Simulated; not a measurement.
**CCSD(T)/def2-SVPD run of SiHF3 (SMILES F[SiH](F)F)**

What is the vertical ionisation energy of SiHF3 at CCSD(T)/def2-SVPD? 

The results are computed with an electronic-structure code.

55 further runs of the same task are left out: 55 set aside as unsound or not needed.

## Step 1: Starting point

SiHF3 has 5 atoms, charge 0, and is taken as a singlet. SMILES: `F[SiH](F)F`. The shape is that of a PBE0-D4/def2-TZVP optimisation.

Bond lengths: F1–Si2 1.573 Å, Si2–F3 1.573 Å, Si2–F4 1.573 Å, Si2–H5 1.461 Å. Angles: F1–Si2–F3 108.3°, F1–Si2–F4 108.3°, F3–Si2–F4 108.3°, F1–Si2–H5 110.7°, F3–Si2–H5 110.7°, F4–Si2–H5 110.7°.

## Step 2: The energy at CCSD(T)/def2-SVPD

Input file input.yaml:

```yaml
crystal:
  periodic: [false, false, false]
  atoms:
    - symbol: F
      position_ang: [-0.447100, -0.082200, 1.491300]
    - symbol: Si
      position_ang: [0.040700, 0.001700, -0.001800]
    - symbol: F
      position_ang: [-0.597100, 1.281400, -0.657200]
    - symbol: F
      position_ang: [-0.495900, -1.263300, -0.767200]
    - symbol: H
      position_ang: [1.499400, 0.062400, -0.065100]
basis:
  gaussian:
    orbitals: def2-SVPD
correlation:
  method: ccsd_t
  frozen_orbitals: {F: 1, H: 0, Si: 5}
accuracy: high
scf:
  omitted_lower_state_checks: [cluster_reference, increment]
```

Launch:

```sh
$ dft run input.yaml --threads 1 --pin off --max-ram 3480MiB --events-out events.jsonl --progress --plain --runs-dir runs
```

What it wrote:

```text
Warning: RAYON_NUM_THREADS=1 ignored (pool sized by the plan → 1); use --threads N
Functional definition: HF
  name "HF"
  exchange = exact_x
  correlation = 0
these checks for a lower state are left out or cut short: cluster_reference, increment
1966 factors; integrals over basis functions are off by at most 3.3e-9 eV
mean field evaluation 1: about -15989.7096 eV, gradient 4.0e1 eV
mean field evaluation 2: about -15989.7202 eV, gradient 4.0e1 eV
mean field evaluation 4: about -15992.3937 eV, gradient 2.0e0 eV
mean field evaluation 8: about -15992.4055 eV, gradient 1.2e-5 eV
mean field -15992.40554067 eV, -587.7100635778 hartree, gradient 2.1e-8 eV, S^2 0.000000; 0 other end points of the search recorded, 0 dependent functions left out
8 core orbitals not correlated: weight in the atoms' cores, before any rotation towards them, 1.000 or more for the frozen orbitals, at most 0.000 for the correlated occupied ones
reference -15992.40554067 eV, -587.7100635778 hartree; 13, 13 occupied and 80, 80 virtual orbitals, 1966 factors
second order -18.48910131 eV of doubles, -0.00000000 eV of singles
cycle   1  -18.32124378 eV  change    1.7e-1 eV  update   1.0e-1
cycle   2  -18.72262791 eV  change   -4.0e-1 eV  update   2.7e-2
cycle   3  -18.82068281 eV  change   -9.8e-2 eV  update   1.4e-2
cycle   4  -18.81321183 eV  change    7.5e-3 eV  update   2.2e-3
cycle   5  -18.81084744 eV  change    2.4e-3 eV  update   9.2e-4
cycle   6  -18.81136585 eV  change   -5.2e-4 eV  update   2.4e-4
cycle   7  -18.81135513 eV  change    1.1e-5 eV  update   8.0e-5
cycle   8  -18.81129071 eV  change    6.4e-5 eV  update   2.0e-5
cycle   9  -18.81128768 eV  change    3.0e-6 eV  update   5.9e-6
cycle  10  -18.81129213 eV  change   -4.4e-6 eV  update   1.9e-6
cycle  11  -18.81129119 eV  change    9.4e-7 eV  update   5.3e-7
cycle  12  -18.81129175 eV  change   -5.6e-7 eV  update   1.8e-7
cycle  13  -18.81129190 eV  change   -1.5e-7 eV  update   5.2e-8
cycle  14  -18.81129190 eV  change   -5.7e-9 eV  update   2.5e-8
cycle  15  -18.81129206 eV  change   -1.6e-7 eV  update   8.8e-8
cycle  16  -18.81129207 eV  change   -1.0e-8 eV  update   1.7e-8
cycle  17  -18.81129208 eV  change   -3.0e-9 eV  update   4.1e-9
cycle  18  -18.81129208 eV  change  -9.2e-10 eV  update   1.4e-9
perturbative correction -0.37855836 eV, -0.0139117631 hartree
Total energy: -16011.59539111 eV, -588.4152775740 hartree
Checks for a lower state left out: cluster_reference, increment
```

Wall time 28 s (1 thread of Arm Neoverse V2, shared host); peak memory 0.7 GiB.

## Step 3: The doublet cation, same level

Input file run.yaml:

```yaml
crystal:
  periodic: [false, false, false]
  atoms:
    - symbol: F
      position_ang: [-0.447100, -0.082200, 1.491300]
    - symbol: Si
      position_ang: [0.040700, 0.001700, -0.001800]
    - symbol: F
      position_ang: [-0.597100, 1.281400, -0.657200]
    - symbol: F
      position_ang: [-0.495900, -1.263300, -0.767200]
    - symbol: H
      position_ang: [1.499400, 0.062400, -0.065100]
basis:
  gaussian:
    orbitals: def2-SVPD
total_charge: 1
magnetization:
  spin_polarized: true
  initial_magnetization: 1
correlation:
  method: ccsd_t
  frozen_orbitals: {F: 1, H: 0, Si: 5}
scf:
  omitted_lower_state_checks: [cluster_reference, increment]
accuracy: high
```

Launch:

```sh
$ dft run run.yaml --threads 1 --pin off --max-ram 3480MiB --events-out events.jsonl --progress --plain --runs-dir runs
```

What it wrote:

```text
Warning: RAYON_NUM_THREADS=1 ignored (pool sized by the plan → 1); use --threads N
[... 4 set-up lines as earlier in the session ...]
these checks for a lower state are left out or cut short: cluster_reference, increment
1965 factors; integrals over basis functions are off by at most 3.3e-9 eV
mean field evaluation 1: about -15970.0412 eV, gradient 4.7e1 eV
mean field evaluation 2: about -15970.0514 eV, gradient 4.7e1 eV
mean field evaluation 4: about -15978.0166 eV, gradient 3.0e0 eV
mean field evaluation 8: about -15978.1380 eV, gradient 6.8e-3 eV
mean field evaluation 16: about -15976.7040 eV, gradient 4.3e0 eV
mean field evaluation 32: about -15978.1130 eV, gradient 2.0e0 eV
mean field -15978.13804567 eV, -587.1857428075 hartree, gradient 1.7e-8 eV, S^2 0.759099; 2 other end points of the search recorded, 0 dependent functions left out
8 core orbitals not correlated: weight in the atoms' cores, before any rotation towards them, 1.000 or more for the frozen orbitals, at most 0.000 for the correlated occupied ones
reference -15978.13804567 eV, -587.1857428075 hartree; 13, 12 occupied and 80, 81 virtual orbitals, 1965 factors
second order -18.33113422 eV of doubles, -0.00000000 eV of singles
cycle   1  -17.83899076 eV  change    4.9e-1 eV  update   1.4e-1
cycle   2  -18.33793779 eV  change   -5.0e-1 eV  update   4.3e-2
cycle   3  -18.47563500 eV  change   -1.4e-1 eV  update   3.3e-2
cycle   4  -18.48802357 eV  change   -1.2e-2 eV  update   1.6e-2
cycle   5  -18.48215770 eV  change    5.9e-3 eV  update   1.0e-2
cycle   6  -18.49259796 eV  change   -1.0e-2 eV  update   3.6e-3
cycle   7  -18.49488643 eV  change   -2.3e-3 eV  update   1.5e-3
cycle   8  -18.49455654 eV  change    3.3e-4 eV  update   6.9e-4
cycle   9  -18.49454035 eV  change    1.6e-5 eV  update   3.7e-4
cycle  10  -18.49449804 eV  change    4.2e-5 eV  update   1.4e-4
cycle  11  -18.49447334 eV  change    2.5e-5 eV  update   5.9e-5
cycle  12  -18.49452363 eV  change   -5.0e-5 eV  update   1.9e-5
cycle  13  -18.49451935 eV  change    4.3e-6 eV  update   5.9e-6
cycle  14  -18.49452514 eV  change   -5.8e-6 eV  update   2.6e-6
cycle  15  -18.49452548 eV  change   -3.4e-7 eV  update   8.6e-7
cycle  16  -18.49452625 eV  change   -7.6e-7 eV  update   4.7e-7
cycle  17  -18.49452643 eV  change   -1.9e-7 eV  update   2.9e-7
cycle  18  -18.49452654 eV  change   -1.1e-7 eV  update   2.2e-7
cycle  19  -18.49452658 eV  change   -3.7e-8 eV  update   1.6e-7
cycle  20  -18.49452662 eV  change   -4.3e-8 eV  update   1.0e-7
cycle  21  -18.49452662 eV  change   -2.1e-9 eV  update   7.9e-8
cycle  22  -18.49452658 eV  change    3.7e-8 eV  update   4.7e-8
cycle  23  -18.49452658 eV  change    8.5e-9 eV  update   8.6e-8
cycle  24  -18.49452657 eV  change    1.0e-8 eV  update   2.4e-8
cycle  25  -18.49452655 eV  change    1.3e-8 eV  update   1.3e-8
cycle  26  -18.49452655 eV  change    6.4e-9 eV  update   6.9e-9
cycle  27  -18.49452654 eV  change    6.9e-9 eV  update   3.6e-9
cycle  28  -18.49452654 eV  change    1.4e-9 eV  update   2.6e-9
perturbative correction -0.47620610 eV, -0.0175002512 hartree
Total energy: -15997.10877831 eV, -587.8829043729 hartree
Checks for a lower state left out: cluster_reference, increment
```

Run time: 2.2 min. Hardware: 1 thread of Arm Neoverse V2, shared host; peak memory 1.5 GiB.

## Step 4: Outcome

At CCSD(T)/def2-SVPD, 8 core orbitals frozen:

```
                                                   quantity          value
                                singlet SiHF3: total energy  -588.41528 Eh
 singlet SiHF3: correlation energy (8 core orbitals frozen)     -705.2 mEh
                              singlet SiHF3: (T) correction     -13.91 mEh
                               singlet SiHF3: T1 diagnostic          0.014
                               doublet cation: total energy  -587.88290 Eh
doublet cation: correlation energy (8 core orbitals frozen)     -697.2 mEh
                             doublet cation: (T) correction     -17.50 mEh
          doublet cation: ⟨S²⟩ of the reference determinant          0.759
                              doublet cation: T1 diagnostic          0.029
         vertical ionisation energy (to the doublet cation)      14.487 eV
```

In words: The vertical ionisation energy comes to 14.49 eV (334 kcal/mol). The triples (singlet SiHF3) make up 2.0 % of the correlation energy. The triples (doublet cation) make up 2.5 % of the correlation energy.
